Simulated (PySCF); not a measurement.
**TlB (triplet): basis, grid and Hamiltonian**

The method stays; parts of the set-up, such as the basis or the Hamiltonian, are changed.

Program: PySCF 2.14.0. Level of theory: each script names its method and basis. These are calculated values, not measurements.

1 further run of the same task is left out (it didn't finish).

**1. Starting geometry**

TlB (triplet): 2 atoms, charge 0, spin multiplicity 3.

Bond lengths: Tl1–B2 2.245 Å.

**2. The run that the others are compared with**

input.py

```python
from pyscf import gto, dft

mol = gto.M(
    atom='Tl 0 0 0; B 0 0 2.245',
    basis='def2-tzvp',
    ecp={'Tl': 'def2-tzvp'},
    charge=0,
    spin=2,
    verbose=3,
)
mf = dft.UKS(mol, xc='hcth407')
mf.kernel()
mf.mulliken_pop()
mf.dip_moment()
print('orbital energies (hartree):', [e[max(0, n-3):n+3].round(4) for e, n in zip(mf.mo_energy, mol.nelec)])
```

Run with:

```console
OMP_NUM_THREADS=1 python input.py
```

Its log is not repeated here.

In short: E(SCF) = -197.748300 Eh, ⟨S²⟩ = 2.017, μ = 2.65 D.

The bond length is a typed value, not an optimised one. The triplet is typed in the script; nothing here shows that it is the ground state.

**3. Jorge-dzp (core potential off)**

Run 1 changes basis set: def2-tzvp → jorge-dzp; core potential: on → off. The core potential changes with it: totals don't compare.

input.py

```python
from pyscf import gto, dft

mol = gto.M(
    atom='Tl 0 0 0; B 0 0 2.245',
    basis='jorge-dzp',
    charge=0,
    spin=2,
    verbose=3,
)
mf = dft.UKS(mol, xc='hcth407')
mf.kernel()
mf.analyze()
print('orbital energies (hartree):', [e[max(0, n-3):n+3].round(4) for e, n in zip(mf.mo_energy, mol.nelec)])
```

Run with:

```console
OMP_NUM_THREADS=1 python input.py
```

What it wrote:

```text
converged SCF energy = -18952.2071412833  <S^2> = 2.0509166  2S+1 = 3.0337545
**** MO energy ****
                             alpha | beta                alpha | beta
MO #1   energy= -2822.896939629    | -2822.89679063165  occ= 1 | 1
MO #2   energy= -470.788982878516  | -470.78891569939   occ= 1 | 1
MO #3   energy= -452.892771441741  | -452.892730506111  occ= 1 | 1
MO #4   energy= -452.892358282445  | -452.892206138524  occ= 1 | 1
MO #5   energy= -452.892358282405  | -452.892206138519  occ= 1 | 1
MO #6   energy= -111.603198585924  | -111.603114653201  occ= 1 | 1
MO #7   energy= -102.487948239386  | -102.487900345647  occ= 1 | 1
MO #8   energy= -102.48732521268   | -102.487204850602  occ= 1 | 1
MO #9   energy= -102.487325212615  | -102.487204850569  occ= 1 | 1
MO #10  energy= -82.8624823890704  | -82.862430015886   occ= 1 | 1
MO #11  energy= -82.857231235818   | -82.857141371938   occ= 1 | 1
MO #12  energy= -82.8572312357743  | -82.8571413719255  occ= 1 | 1
MO #13  energy= -82.8557727678472  | -82.855645095222   occ= 1 | 1
MO #14  energy= -82.8557727389418  | -82.8556450679758  occ= 1 | 1
MO #15  energy= -24.5820395011806  | -24.5818867532835  occ= 1 | 1
MO #16  energy= -19.9305530443794  | -19.930459869768   occ= 1 | 1
MO #17  energy= -19.9246562985464  | -19.9244448801686  occ= 1 | 1
MO #18  energy= -19.9246562982778  | -19.9244448799791  occ= 1 | 1
MO #19  energy= -14.0655342115029  | -14.0654154339515  occ= 1 | 1
MO #20  energy= -14.0653333359213  | -14.0650780494931  occ= 1 | 1
MO #21  energy= -14.0653325428485  | -14.0650780493262  occ= 1 | 1
MO #22  energy= -14.0652527064032  | -14.0650757839203  occ= 1 | 1
MO #23  energy= -14.0652527061809  | -14.0650749925241  occ= 1 | 1
MO #24  energy= -6.57891232778362  | -6.57394794636555  occ= 1 | 1
MO #25  energy= -4.96268234328744  | -4.96252262336071  occ= 1 | 1
MO #26  energy= -4.96255221886794  | -4.96236360138393  occ= 1 | 1
MO #27  energy= -4.96255221864968  | -4.96236360123004  occ= 1 | 1
MO #28  energy= -4.96244955659227  | -4.96212061576185  occ= 1 | 1
MO #29  energy= -4.96244955658138  | -4.96212061576148  occ= 1 | 1
MO #30  energy= -4.96236647955963  | -4.96210609372551  occ= 1 | 1
MO #31  energy= -4.96236348747814  | -4.96210306155683  occ= 1 | 1
MO #32  energy= -3.89537160758006  | -3.89486714782372  occ= 1 | 1
MO #33  energy= -2.66969713271123  | -2.66951210503693  occ= 1 | 1
MO #34  energy= -2.66703853236339  | -2.66643923059628  occ= 1 | 1
MO #35  energy= -2.66703853143899  | -2.66643923003974  occ= 1 | 1
MO #36  energy= -0.684339783986204 | -0.682445647849156 occ= 1 | 1
MO #37  energy= -0.672488320427918 | -0.67082597568886  occ= 1 | 1
MO #38  energy= -0.67248831998837  | -0.670825974929497 occ= 1 | 1
MO #39  energy= -0.668894860722481 | -0.666733295873608 occ= 1 | 1
MO #40  energy= -0.668894350414881 | -0.666732923704511 occ= 1 | 1
MO #41  energy= -0.399767559170475 | -0.344740718419627 occ= 1 | 1
MO #42  energy= -0.25567689915243  | -0.223672723185529 occ= 1 | 1
MO #43  energy= -0.161682125759798 | -0.127012245909249 occ= 1 | 0
MO #44  energy= -0.161682125419158 | -0.127012245194731 occ= 1 | 0
MO #45  energy= -0.146306703136098 | -0.115853069671477 occ= 0 | 0
MO #46  energy= -0.0654183549015532 | -0.0325436426489969 occ= 0 | 0
MO #47  energy= -0.0654183543508498 | -0.0325436423534126 occ= 0 | 0
MO #48  energy= 0.0191299370778788 | -0.0133701180642634 occ= 0 | 0
MO #49  energy= 0.103687476191203  | 0.0828486450543915 occ= 0 | 0
MO #50  energy= 0.154353554575778  | 0.120381888761465  occ= 0 | 0
MO #51  energy= 0.154353554697629  | 0.120381889976367  occ= 0 | 0
MO #52  energy= 0.189472395974137  | 0.183979089136015  occ= 0 | 0
MO #53  energy= 0.226479941559505  | 0.225544321614045  occ= 0 | 0
MO #54  energy= 0.226479941902715  | 0.2255443226417    occ= 0 | 0
MO #55  energy= 0.241557890383151  | 0.261558322693883  occ= 0 | 0
MO #56  energy= 0.456546359032714  | 0.511665789798035  occ= 0 | 0
MO #57  energy= 0.722899773326387  | 0.789694237947029  occ= 0 | 0
MO #58  energy= 0.722899773579443  | 0.789694238218029  occ= 0 | 0
MO #59  energy= 0.72915297318907   | 0.834269978341871  occ= 0 | 0
MO #60  energy= 0.729154754867452  | 0.834276018484732  occ= 0 | 0
MO #61  energy= 0.911077795334022  | 0.953975816314339  occ= 0 | 0
MO #62  energy= 1.52681988478986   | 1.53706471682739   occ= 0 | 0
MO #63  energy= 1.52682146487654   | 1.53706673027177   occ= 0 | 0
MO #64  energy= 1.61750690531123   | 1.62655140553625   occ= 0 | 0
MO #65  energy= 1.61750690560655   | 1.62655140682939   occ= 0 | 0
MO #66  energy= 1.85900665895471   | 1.86638108491491   occ= 0 | 0
MO #67  energy= 11.9248737413175   | 11.9253569499526   occ= 0 | 0
MO #68  energy= 11.9248737416237   | 11.9253642898021   occ= 0 | 0
MO #69  energy= 11.9249351105968   | 11.92536428995     occ= 0 | 0
MO #70  energy= 11.9251984063754   | 11.925872144301    occ= 0 | 0
MO #71  energy= 11.925209160531    | 11.9258829204802   occ= 0 | 0
MO #72  energy= 11.9252509694296   | 11.926138601472    occ= 0 | 0
MO #73  energy= 11.925250969432    | 11.9261386014764   occ= 0 | 0
MO #74  energy= 12.3472746720268   | 12.3564013501114   occ= 0 | 0
MO #75  energy= 138.858678118754   | 138.858818178507   occ= 0 | 0
MO #76  energy= 138.858678118852   | 138.858818178553   occ= 0 | 0
MO #77  energy= 138.88224534895    | 138.882297557324   occ= 0 | 0
MO #78  energy= 4607.25247985676   | 4607.25263069721   occ= 0 | 0

To work with the spin densities directly, `use mulliken_meta_spin()` only printing them here.

 ** Mulliken spin pop alpha/beta on meta-lowdin orthogonal AOs **
 ** Mulliken Spin Density (per atom)  **
spin density of  0 Tl =      0.48998
spin density of  1 B =      1.51002
 ** Mulliken pop alpha/beta on meta-lowdin orthogonal AOs **
 ** Mulliken atomic charges   ( Nelec_alpha | Nelec_beta ) **
charge of  0Tl =      0.17753  (    40.65623     40.16625 )
charge of  1B =     -0.17753  (     3.34377      1.83375 )
Dipole moment(X, Y, Z, Debye): -0.00000, -0.00000, -2.54257
orbital energies (hartree): [array([-0.2557, -0.1617, -0.1617, -0.1463, -0.0654, -0.0654]), array([-0.6667, -0.3447, -0.2237, -0.127 , -0.127 , -0.1159])]
```

Run time: 9.4 s. Hardware: 1 thread of Arm Neoverse V2, shared host; peak memory 0.27 GiB.

Result: E(SCF) = -18952.207141 Eh, ⟨S²⟩ = 2.051, μ = 2.54 D.

No relativity is included for the heavy element.

**4. Integration grid 0**

Run 2 changes integration grid: default → 0.

Changes to input.py since step 2:

```diff
@@ -11,2 +11,3 @@
 mf = dft.UKS(mol, xc='hcth407')
+mf.grids.level = 0
 mf.kernel()
```

Run with:

```console
OMP_NUM_THREADS=1 python input.py
```

What it wrote:

```text
converged SCF energy = -197.743126527736  <S^2> = 2.0193039  2S+1 = 3.0128418
 ** Mulliken pop       alpha | beta **
pop of  0 Tl 5s        0.03022 | 0.03027
pop of  0 Tl 6s       -0.29422 | -0.29469
pop of  0 Tl 7s        0.92791 | 0.92923
pop of  0 Tl 8s        0.34697 | 0.34962
pop of  0 Tl 9s        0.60535 | 0.60421
pop of  0 Tl 10s        0.30050 | 0.26615
pop of  0 Tl 5px      -0.09469 | -0.09264
pop of  0 Tl 5py      -0.09469 | -0.09264
pop of  0 Tl 5pz      -0.09371 | -0.09427
pop of  0 Tl 6px       1.09433 | 1.09162
pop of  0 Tl 6py       1.09433 | 1.09162
pop of  0 Tl 6pz       1.09392 | 1.09474
pop of  0 Tl 7px       0.08471 | -0.00011
pop of  0 Tl 7py       0.08471 | -0.00011
pop of  0 Tl 7pz       0.04053 | 0.06599
pop of  0 Tl 8px       0.16572 | 0.00121
pop of  0 Tl 8py       0.16572 | 0.00121
pop of  0 Tl 8pz       0.05817 | 0.06129
pop of  0 Tl 9px       0.04329 | -0.00014
pop of  0 Tl 9py       0.04329 | -0.00014
pop of  0 Tl 9pz       0.01128 | 0.02297
pop of  0 Tl 5dxy      0.89523 | 0.90245
pop of  0 Tl 5dyz      0.89582 | 0.89756
pop of  0 Tl 5dz^2     0.88545 | 0.89001
pop of  0 Tl 5dxz      0.89582 | 0.89756
pop of  0 Tl 5dx2-y2    0.89531 | 0.90251
pop of  0 Tl 6dxy      0.09971 | 0.09137
pop of  0 Tl 6dyz      0.10105 | 0.09486
pop of  0 Tl 6dz^2     0.10100 | 0.09795
pop of  0 Tl 6dxz      0.10105 | 0.09486
pop of  0 Tl 6dx2-y2    0.09961 | 0.09132
pop of  0 Tl 7dxy      0.00493 | 0.00612
pop of  0 Tl 7dyz      0.00575 | 0.00503
pop of  0 Tl 7dz^2     0.00303 | 0.00220
pop of  0 Tl 7dxz      0.00575 | 0.00503
pop of  0 Tl 7dx2-y2    0.00494 | 0.00612
pop of  0 Tl 5f-3      0.00000 | -0.00000
pop of  0 Tl 5f-2     -0.00000 | 0.00000
pop of  0 Tl 5f-1      0.00278 | -0.00000
pop of  0 Tl 5f+0      0.00182 | 0.00347
pop of  0 Tl 5f+1      0.00278 | -0.00000
pop of  0 Tl 5f+2     -0.00000 | 0.00000
pop of  0 Tl 5f+3      0.00000 | -0.00000
pop of  0 Tl 6f-3      0.00000 | 0.00000
pop of  0 Tl 6f-2      0.00000 | -0.00000
pop of  0 Tl 6f-1      0.00026 | 0.00000
pop of  0 Tl 6f+0      0.00020 | 0.00022
pop of  0 Tl 6f+1      0.00026 | 0.00000
pop of  0 Tl 6f+2      0.00000 | -0.00000
pop of  0 Tl 6f+3      0.00000 | 0.00000
pop of  1 B 1s        0.46065 | 0.45942
pop of  1 B 2s        0.52405 | 0.52677
pop of  1 B 3s        0.35653 | 0.34380
pop of  1 B 4s        0.47743 | 0.28504
pop of  1 B 5s        0.06336 | 0.28044
pop of  1 B 2px       0.23723 | 0.00060
pop of  1 B 2py       0.23723 | 0.00060
pop of  1 B 2pz       0.03454 | 0.02632
pop of  1 B 3px       0.31594 | 0.00077
pop of  1 B 3py       0.31594 | 0.00077
pop of  1 B 3pz       0.04838 | 0.02020
pop of  1 B 4px       0.13984 | 0.00008
pop of  1 B 4py       0.13984 | 0.00008
pop of  1 B 4pz       0.01002 | 0.02575
pop of  1 B 3dxy      0.00001 | 0.00001
pop of  1 B 3dyz      0.00042 | 0.00022
pop of  1 B 3dz^2     0.00120 | 0.00165
pop of  1 B 3dxz      0.00042 | 0.00022
pop of  1 B 3dx2-y2    0.00001 | 0.00001
pop of  1 B 4dxy      0.00010 | 0.00002
pop of  1 B 4dyz      0.00702 | 0.00056
pop of  1 B 4dz^2     0.00480 | 0.00036
pop of  1 B 4dxz      0.00702 | 0.00056
pop of  1 B 4dx2-y2    0.00010 | 0.00002
pop of  1 B 4f-3      0.00000 | 0.00000
pop of  1 B 4f-2      0.00004 | 0.00002
pop of  1 B 4f-1      0.00052 | 0.00036
pop of  1 B 4f+0      0.00060 | 0.00087
pop of  1 B 4f+1      0.00052 | 0.00036
pop of  1 B 4f+2      0.00004 | 0.00002
pop of  1 B 4f+3      0.00000 | 0.00000
In total            14.00000 | 12.00000
 ** Mulliken atomic charges   ( Nelec_alpha | Nelec_beta ) **
charge of  0Tl =      0.35971  (    10.61621     10.02409 )
charge of  1B =     -0.35971  (     3.38379      1.97591 )
Dipole moment(X, Y, Z, Debye):  0.00000,  0.00000, -2.63814
orbital energies (hartree): [array([-0.2986, -0.1595, -0.1595, -0.1487, -0.0625, -0.0625]), array([-0.603 , -0.394 , -0.252 , -0.1303, -0.1303, -0.124 ])]
```

Run time: 1.6 s. Hardware: 1 thread of Arm Neoverse V2, shared host.

The integration grid (0) was meant as a poor choice, so the numbers below may not describe TlB (triplet) as the base run means it. This run: E(SCF) = -197.743127 Eh (+0.1408 eV from the base), ⟨S²⟩ = 2.019, μ = 2.64 D.

**5. X2c-svpall (core potential off, X2C on)**

Run 3 changes basis set: def2-tzvp → x2c-svpall; core potential: on → off; spin-free X2C: off → on. The core potential changes with it: totals don't compare.

input.py

```python
from pyscf import gto, dft

mol = gto.M(
    atom='Tl 0 0 0; B 0 0 2.245',
    basis='x2c-svpall',
    charge=0,
    spin=2,
    verbose=3,
)
mf = dft.UKS(mol, xc='hcth407')
mf = mf.sfx2c1e()
mf.kernel()
mf.analyze()
print('orbital energies (hartree):', [e[max(0, n-3):n+3].round(4) for e, n in zip(mf.mo_energy, mol.nelec)])
```

Run with:

```console
OMP_NUM_THREADS=1 python input.py
```

What it wrote:

```text
converged SCF energy = -20287.5066977308  <S^2> = 2.0218733  2S+1 = 3.0145469
**** MO energy ****
                             alpha | beta                alpha | beta
MO #1   energy= -3134.72901478683  | -3134.72878982947  occ= 1 | 1
MO #2   energy= -558.84277586004   | -558.84269080966   occ= 1 | 1
MO #3   energy= -483.235885794522  | -483.235747425103  occ= 1 | 1
MO #4   energy= -483.235885794498  | -483.235689786051  occ= 1 | 1
MO #5   energy= -483.235811617493  | -483.235689786027  occ= 1 | 1
MO #6   energy= -133.74274635935   | -133.742618509635  occ= 1 | 1
MO #7   energy= -111.861979268405  | -111.861801178971  occ= 1 | 1
MO #8   energy= -111.861979268391  | -111.861801178957  occ= 1 | 1
MO #9   energy= -111.861627376914  | -111.861551227985  occ= 1 | 1
MO #10  energy= -88.1280474855506  | -88.1278860573174  occ= 1 | 1
MO #11  energy= -88.1280474814314  | -88.1278860528267  occ= 1 | 1
MO #12  energy= -88.127807862825   | -88.1277380972811  occ= 1 | 1
MO #13  energy= -88.1278078628095  | -88.1276914536836  occ= 1 | 1
MO #14  energy= -88.1278056465237  | -88.1276914536682  occ= 1 | 1
MO #15  energy= -29.9744373907962  | -29.9742419574743  occ= 1 | 1
MO #16  energy= -22.7388539156814  | -22.7385817338916  occ= 1 | 1
MO #17  energy= -22.7388539156584  | -22.7385817338687  occ= 1 | 1
MO #18  energy= -22.7386270768704  | -22.7385187659425  occ= 1 | 1
MO #19  energy= -13.9690251944943  | -13.968877381194   occ= 1 | 1
MO #20  energy= -13.9690242895204  | -13.9686770214525  occ= 1 | 1
MO #21  energy= -13.969023504864   | -13.9686762366162  occ= 1 | 1
MO #22  energy= -13.9688460714672  | -13.9686212790153  occ= 1 | 1
MO #23  energy= -13.968846071464   | -13.9686212790123  occ= 1 | 1
MO #24  energy= -6.58792133711447  | -6.58194092075814  occ= 1 | 1
MO #25  energy= -4.86948836733697  | -4.86900708909635  occ= 1 | 1
MO #26  energy= -4.39275934474248  | -4.39254108190634  occ= 1 | 1
MO #27  energy= -4.39275934472905  | -4.39244579769863  occ= 1 | 1
MO #28  energy= -4.3927282959473   | -4.39244579769302  occ= 1 | 1
MO #29  energy= -4.39267340078732  | -4.39232460763889  occ= 1 | 1
MO #30  energy= -4.39267340078194  | -4.3923246076257   occ= 1 | 1
MO #31  energy= -4.39260875255454  | -4.39227961174036  occ= 1 | 1
MO #32  energy= -4.39260532932673  | -4.39227594826083  occ= 1 | 1
MO #33  energy= -2.87716592624825  | -2.87712479536402  occ= 1 | 1
MO #34  energy= -2.87496443183052  | -2.87445343719704  occ= 1 | 1
MO #35  energy= -2.87496443174411  | -2.87445343711137  occ= 1 | 1
MO #36  energy= -0.625772119614591 | -0.622717940912418 occ= 1 | 1
MO #37  energy= -0.613364556621496 | -0.610686135813721 occ= 1 | 1
MO #38  energy= -0.613364556495641 | -0.610686135687497 occ= 1 | 1
MO #39  energy= -0.610231420452706 | -0.606725137185432 occ= 1 | 1
MO #40  energy= -0.610230594903872 | -0.60672425452074  occ= 1 | 1
MO #41  energy= -0.429725771776766 | -0.396537398062106 occ= 1 | 1
MO #42  energy= -0.296439919939365 | -0.249771252906264 occ= 1 | 1
MO #43  energy= -0.159591181750163 | -0.142467876406538 occ= 1 | 0
MO #44  energy= -0.159591181659153 | -0.14246787629278  occ= 1 | 0
MO #45  energy= -0.150501740098385 | -0.124991941875051 occ= 0 | 0
MO #46  energy= -0.0613453249869478 | -0.0353524556495118 occ= 0 | 0
MO #47  energy= -0.0613453249036778 | -0.0353524555730842 occ= 0 | 0
MO #48  energy= 0.0289341004860959 | -0.0112771267388143 occ= 0 | 0
MO #49  energy= 0.1074262796372    | 0.0605882443990695 occ= 0 | 0
MO #50  energy= 0.240413077850365  | 0.199727347795571  occ= 0 | 0
MO #51  energy= 0.240413077925764  | 0.199727347899443  occ= 0 | 0
MO #52  energy= 0.241194059735215  | 0.241623575238148  occ= 0 | 0
MO #53  energy= 0.26532771432882   | 0.263648014764526  occ= 0 | 0
MO #54  energy= 0.269816874626464  | 0.267360264145914  occ= 0 | 0
MO #55  energy= 0.269817470572393  | 0.267361577734157  occ= 0 | 0
MO #56  energy= 0.291307967758289  | 0.308153454788658  occ= 0 | 0
MO #57  energy= 0.29130796782783   | 0.308153454959467  occ= 0 | 0
MO #58  energy= 0.330120300684973  | 0.330284723631383  occ= 0 | 0
MO #59  energy= 0.330120300859514  | 0.3302847237313    occ= 0 | 0
MO #60  energy= 0.335732489664434  | 0.346862989352118  occ= 0 | 0
MO #61  energy= 0.528740809855631  | 0.544469737536553  occ= 0 | 0
MO #62  energy= 0.962123678323895  | 1.07114450318224   occ= 0 | 0
MO #63  energy= 0.962124920100134  | 1.07115258815607   occ= 0 | 0
MO #64  energy= 1.03082924519623   | 1.09116911851463   occ= 0 | 0
MO #65  energy= 1.03082924524959   | 1.09116911854549   occ= 0 | 0
MO #66  energy= 1.18622696486204   | 1.22477970016016   occ= 0 | 0
MO #67  energy= 1.63916533988598   | 1.64073156770971   occ= 0 | 0
MO #68  energy= 1.63916541666704   | 1.64073297577081   occ= 0 | 0
MO #69  energy= 1.63921857618604   | 1.64106920331824   occ= 0 | 0
MO #70  energy= 1.63921857621766   | 1.64106920334986   occ= 0 | 0
MO #71  energy= 1.66929509970848   | 1.67283647391674   occ= 0 | 0
MO #72  energy= 1.66929509973478   | 1.67283647394299   occ= 0 | 0
MO #73  energy= 1.76294259338536   | 1.76961480909829   occ= 0 | 0
MO #74  energy= 3.00247899894414   | 3.00693598101912   occ= 0 | 0
MO #75  energy= 3.00247899927493   | 3.00693598134302   occ= 0 | 0
MO #76  energy= 3.16090801225603   | 3.16551504597366   occ= 0 | 0

To work with the spin densities directly, `use mulliken_meta_spin()` only printing them here.

 ** Mulliken spin pop alpha/beta on meta-lowdin orthogonal AOs **
 ** Mulliken Spin Density (per atom)  **
spin density of  0 Tl =      0.50853
spin density of  1 B =      1.49147
 ** Mulliken pop alpha/beta on meta-lowdin orthogonal AOs **
 ** Mulliken atomic charges   ( Nelec_alpha | Nelec_beta ) **
charge of  0Tl =      0.09543  (    40.70655     40.19802 )
charge of  1B =     -0.09543  (     3.29345      1.80198 )
Dipole moment(X, Y, Z, Debye):  0.00000,  0.00000, -2.63385
orbital energies (hartree): [array([-0.2964, -0.1596, -0.1596, -0.1505, -0.0613, -0.0613]), array([-0.6067, -0.3965, -0.2498, -0.1425, -0.1425, -0.125 ])]
```

Run time: 9.5 s. Hardware: 1 thread of Arm Neoverse V2, shared host.

This run: E(SCF) = -20287.506698 Eh, ⟨S²⟩ = 2.022, μ = 2.63 D.

**6. Side by side**

| run | E(SCF) (hartree) | from base (eV) | gap, α spin (eV) | SCF dipole (D) | functions |
| --- | --- | --- | --- | --- | --- |
| base | -197.748300 | 0 | n/a | 2.65 | 81 |
| jorge-dzp (core potential off) | -18952.207141 | not comparable | 0.42 | 2.54 | 78 |
| integration grid 0 (poor choice) | -197.743127 | +0.1408 | n/a | 2.64 | 81 |
| x2c-svpall (core potential off, X2C on) | -20287.506698 | not comparable | 0.25 | 2.63 | 76 |

Wall time on 1 thread of Arm Neoverse V2, shared host, start-up included: base 5.3 s; jorge-dzp (core potential off) 9.4 s; integration grid 0 (poor choice) 1.6 s; x2c-svpall (core potential off, X2C on) 9.5 s.

Rows marked «poor choice» come from settings spoiled on purpose.
